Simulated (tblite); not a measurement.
# C3H6OS (SMILES COCC=S): GFN2-xTB

Aim: the electronic atomisation energy of C3H6OS at GFN2-xTB, from 5 runs. 

The calculation is run with tblite 0.8.0.

19 further runs of the same task are left out: 19 set aside as unsound or not needed.

## 1. The structure to begin with

C3H6OS has 11 atoms, charge 0, and is taken as a singlet. SMILES: `COCC=S`. Geometry: relaxed at PBE0-D4/def2-TZVP. This is one conformer, not always the lowest.

Bond lengths: C1–O2 1.407 Å, O2–C3 1.399 Å, C3–C4 1.498 Å, C4–S5 1.606 Å, C1–H6 1.098 Å, C1–H7 1.089 Å, C1–H8 1.098 Å, C3–H9 1.098 Å, C3–H10 1.097 Å, C4–H11 1.094 Å. Some angles: C1–O2–C3 112.6°, O2–C3–C4 113.2°, C3–C4–S5 125.5°, O2–C1–H6 111.2°, O2–C1–H7 107.2°, O2–C1–H8 112.0°, O2–C3–H9 112.3°, O2–C3–H10 106.5°, C4–C3–H9 109.9°, C4–C3–H10 107.2°.

## 2. Energy and forces at GFN2-xTB

File job.py:

```python
import json
import numpy as np
from ase import Atoms
from ase.units import Bohr
from tblite.ase import TBLite
from ase.units import Hartree
from ase.units import Debye

system = Atoms(["C", "O", "C", "C", "S", "H", "H", "H", "H", "H", "H"], positions=Bohr * np.array([
    [-2.626341, 0.822598, -0.915950],
    [-1.226810, -1.436759, -0.982091],
    [1.364193, -1.036137, -0.641751],
    [2.046951, -0.371142, 2.023708],
    [4.427817, 1.310903, 2.866337],
    [-2.003866, 2.133879, -2.398629],
    [-4.598649, 0.328245, -1.237015],
    [-2.464581, 1.783335, 0.915761],
    [2.115548, 0.396654, -1.942261],
    [2.301308, -2.832699, -1.083947],
    [0.787638, -1.206401, 3.434955],
]))
start = system.get_positions()

system.calc = TBLite(method="GFN2-xTB", accuracy=0.1, spin_polarization=1.0, verbosity=0)
print(f"E: {system.get_potential_energy() / Hartree:.6f} Eh")
print(f"Dipole: {np.linalg.norm(system.get_dipole_moment()) / Debye:.4f} D")
for a, q in zip(system, system.get_charges()):
    print(f"{a.symbol}{a.index + 1} {q:+.4f}")
print("Forces (eV/angstrom):")
for a, F in zip(system, system.get_forces()):
    print(f"{a.symbol:<2} {F[0]:11.6f} {F[1]:11.6f} {F[2]:11.6f}")
json.dump(dict(energy=system.get_potential_energy(), forces=system.get_forces().tolist(), dipole=system.get_dipole_moment().tolist(), charges=system.get_charges().tolist(),
               symbols=system.get_chemical_symbols(), start=start.tolist(), final=system.positions.tolist()), open("results.json", "w"))
```

Launch:

```sh
python job.py
```

Output:

```text
E: -16.743504 Eh
Dipole: 1.8668 D
C1 +0.0393
O2 -0.2994
C3 +0.0770
C4 +0.0449
S5 -0.1920
H6 +0.0343
H7 +0.0638
H8 +0.0318
H9 +0.0523
H10 +0.0844
H11 +0.0636
Forces (eV/angstrom):
C    -0.138391    0.154023    0.014119
O    -0.038669   -0.001606   -0.043764
C     0.240606    0.057837    0.167136
C    -0.347762   -0.296557    0.044064
S     0.140259    0.097345    0.012525
H     0.006506   -0.038088    0.013071
H     0.062879   -0.059700   -0.008303
H     0.031110   -0.048405   -0.030077
H    -0.034148    0.073735   -0.073426
H    -0.051021   -0.068514   -0.025627
H     0.128632    0.129928   -0.069720
```

Wall time 0.35 s (1 thread of Intel Xeon at 2.70GHz, shared host).

## 3. The C atom: the energy at GFN2-xTB

File run.py:

```python
"""GFN2-xTB single point"""
import json
import numpy as np
from tblite.interface import Calculator

symbols = ["C"]
numbers = np.array([6])
positions = np.array([  # bohr
    [0.000000, 0.000000, 0.000000],
])

calc = Calculator("GFN2-xTB", numbers, positions, charge=0, uhf=2)
calc.set("verbosity", 0)
calc.set("accuracy", 0.1)
calc.add("spin-polarization", 1.0)
wfn = calc.singlepoint()

print(f"Energy: {wfn.get('energy') * 2625.4996:.8f} kJ/mol")
eps = np.atleast_2d(wfn.get("orbital-energies")) * 27.211386
occ = np.atleast_2d(wfn.get("orbital-occupations"))
filled = occ.sum(axis=0) if eps.shape[0] == 1 else occ[0]
homo = np.nonzero(filled > 0.5)[0].max()
print("  MO   occupation   energy/eV")
for i in range(max(0, homo - 4), min(eps.shape[1], homo + 5)):
    print(f"{i + 1:4d} {filled[i]:10.4f} {eps[0, i]:12.4f}")
mu = wfn.get("dipole") * 2.541746
print(f"Dipole moment: {np.linalg.norm(mu):.4f} D, components " + " ".join(f"{c:.4f}" for c in mu))
q = wfn.get("charges")
print("Charges:", " ".join(f"{s}{i + 1}={c:+.4f}" for i, (s, c) in enumerate(zip(symbols, q))))
out = {k: np.asarray(wfn.get(k)).tolist() for k in ("energy", "gradient", "charges", "dipole", "orbital-energies", "orbital-occupations")}
out.update(symbols=symbols, positions=(positions * 0.529177210903).tolist())
json.dump(out, open("results.json", "w"))
```

Run the same way, it converges to -1.83865 Eh (log not shown).

## 4. The H atom: the energy at GFN2-xTB

File xtb_job.py:

```python
import json
import numpy as np
from tblite.interface import Calculator

symbols = ["H"]
numbers = np.array([1])
positions = np.array([  # bohr
    [0.000000, 0.000000, 0.000000],
])

calculator = Calculator("GFN2-xTB", numbers, positions, charge=0, uhf=1)
calculator.set("verbosity", 0)
calculator.set("accuracy", 0.1)
calculator.add("spin-polarization", 1.0)
sp = calculator.singlepoint()

print(f"Energy: {sp.get('energy') * 27.211386:.8f} eV")
eps = np.atleast_2d(sp.get("orbital-energies")) * 27.211386
occ = np.atleast_2d(sp.get("orbital-occupations"))
filled = occ.sum(axis=0) if eps.shape[0] == 1 else occ[0]
homo = np.nonzero(filled > 0.5)[0].max()
print("  MO   occupation   energy/eV")
for i in range(max(0, homo - 4), min(eps.shape[1], homo + 5)):
    print(f"{i + 1:4d} {filled[i]:10.4f} {eps[0, i]:12.4f}")
mu = sp.get("dipole") * 2.541746
print(f"dipole: {np.linalg.norm(mu):.4f} D, components " + " ".join(f"{c:.4f}" for c in mu))
q = sp.get("charges")
print("Charges:", " ".join(f"{s}{i + 1}={c:+.4f}" for i, (s, c) in enumerate(zip(symbols, q))))
out = {k: np.asarray(sp.get(k)).tolist() for k in ("energy", "gradient", "charges", "dipole", "orbital-energies", "orbital-occupations")}
out.update(symbols=symbols, positions=(positions * 0.529177210903).tolist())
json.dump(out, open("results.json", "w"))
```

Run the same way, it converges to -0.42930 Eh (log not shown).

## 5. The O atom: a single-point energy at GFN2-xTB

File run.py:

```python
import json
import numpy as np
from tblite.interface import Calculator

symbols = ["O"]
numbers = np.array([8])
positions = np.array([  # bohr
    [0.000000, 0.000000, 0.000000],
])

calc = Calculator("GFN2-xTB", numbers, positions, charge=0, uhf=2)
calc.set("verbosity", 0)
calc.set("accuracy", 0.1)
calc.add("spin-polarization", 1.0)
res = calc.singlepoint()

print(f"Energy: {res.get('energy') * 27.211386:.8f} eV")
eps = np.atleast_2d(res.get("orbital-energies")) * 27.211386
occ = np.atleast_2d(res.get("orbital-occupations"))
filled = occ.sum(axis=0) if eps.shape[0] == 1 else occ[0]
homo = np.nonzero(filled > 0.5)[0].max()
print(f"HOMO {eps[0, homo]:.4f} eV")
if homo + 1 < eps.shape[1]:
    print(f"LUMO {eps[0, homo + 1]:.4f} eV, gap {eps[0, homo + 1] - eps[0, homo]:.4f} eV")
mu = res.get("dipole") * 2.541746
print(f"|mu|: {np.linalg.norm(mu):.4f} D, components " + " ".join(f"{c:.4f}" for c in mu))
q = res.get("charges")
print("Charges:", " ".join(f"{s}{i + 1}={c:+.4f}" for i, (s, c) in enumerate(zip(symbols, q))))
out = {k: np.asarray(res.get(k)).tolist() for k in ("energy", "gradient", "charges", "dipole", "orbital-energies", "orbital-occupations")}
out.update(symbols=symbols, positions=(positions * 0.529177210903).tolist())
json.dump(out, open("results.json", "w"))
```

Run the same way, it converges to -3.82331 Eh (log not shown).

## 6. The S atom: the energy at GFN2-xTB

File run.py:

```python
"""GFN2-xTB single point"""
import json
import numpy as np
from tblite.interface import Calculator

symbols = ["S"]
numbers = np.array([16])
positions = np.array([  # bohr
    [0.000000, 0.000000, 0.000000],
])

calculator = Calculator("GFN2-xTB", numbers, positions, charge=0, uhf=2)
calculator.set("accuracy", 0.1)
calculator.add("spin-polarization", 1.0)
result = calculator.singlepoint()

print(f"total energy: {result.get('energy') * 2625.4996:.8f} kJ/mol")
eps = np.atleast_2d(result.get("orbital-energies")) * 27.211386
occ = np.atleast_2d(result.get("orbital-occupations"))
filled = occ.sum(axis=0) if eps.shape[0] == 1 else occ[0]
homo = np.nonzero(filled > 0.5)[0].max()
print("  MO   occupation   energy/eV")
for i in range(max(0, homo - 4), min(eps.shape[1], homo + 5)):
    print(f"{i + 1:4d} {filled[i]:10.4f} {eps[0, i]:12.4f}")
mu = result.get("dipole") * 2.541746
print(f"|mu|: {np.linalg.norm(mu):.4f} D, components " + " ".join(f"{c:.4f}" for c in mu))
q = result.get("charges")
print("Charges:", " ".join(f"{s}{i + 1}={c:+.4f}" for i, (s, c) in enumerate(zip(symbols, q))))
out = {k: np.asarray(result.get(k)).tolist() for k in ("energy", "gradient", "charges", "dipole", "orbital-energies", "orbital-occupations")}
out.update(symbols=symbols, positions=(positions * 0.529177210903).tolist())
json.dump(out, open("results.json", "w"))
```

Launch:

```sh
python run.py
```

Output:

```text
------------------------------------------------------------
  cycle        total energy    energy error   density error
------------------------------------------------------------
      1     -3.177456870402  -3.1774569E+00   4.0824829E-01
      2     -3.177456870402   0.0000000E+00   2.4494897E-01
      3     -3.177456870402   0.0000000E+00   1.4695469E-05
      4     -3.177456870402   0.0000000E+00   4.5687263E-14
------------------------------------------------------------

 total:                                   0.001 sec
total energy: -8342.41174226 kJ/mol
  MO   occupation   energy/eV
   1     1.0000     -20.9555
   2     1.0000     -12.2212
   3     1.0000     -12.2212
   4     1.0000     -12.2212
   5     0.0000      -1.0829
   6     0.0000      -1.0829
   7     0.0000      -1.0829
   8     0.0000      -1.0829
|mu|: 0.0000 D, components 0.0000 0.0000 0.0000
Charges: S1=-0.0000
```

It took 0.2 s on 1 thread of Intel Xeon at 2.70GHz, shared host.

## 7. Summary of results

Level: GFN2-xTB.

```
                                     quantity         value
                       molecule: total energy  -16.74350 Eh
                      molecule: dipole moment        1.87 D
           molecule: largest force on an atom    0.459 eV/Å
                         C atom: total energy   -1.83865 Eh
                        C atom: dipole moment        0.00 D
C atom: HOMO energy (as the program lists it)     -14.11 eV
             C atom: largest force on an atom    0.000 eV/Å
                         H atom: total energy   -0.42930 Eh
                        H atom: dipole moment        0.00 D
H atom: HOMO energy (as the program lists it)     -12.66 eV
             H atom: largest force on an atom    0.000 eV/Å
                         O atom: total energy   -3.82331 Eh
                        O atom: dipole moment        0.00 D
O atom: HOMO energy (as the program lists it)     -17.02 eV
             O atom: largest force on an atom    0.000 eV/Å
                         S atom: total energy   -3.17746 Eh
                        S atom: dipole moment        0.00 D
S atom: HOMO energy (as the program lists it)     -12.22 eV
S atom: LUMO energy (as the program lists it)      -1.08 eV
             S atom: largest force on an atom    0.000 eV/Å
                electronic atomisation energy     44.927 eV
```

In words: Taking the molecule apart into free atoms costs 44.93 eV (1036 kcal/mol), before zero-point energy and without spin-orbit coupling. The largest force (molecule) is 0.46 eV/Å: the shape isn't a stationary point for this species at this level. Tight-binding and semi-empirical models aren't fitted to free atoms, so this value can be far from the true one.
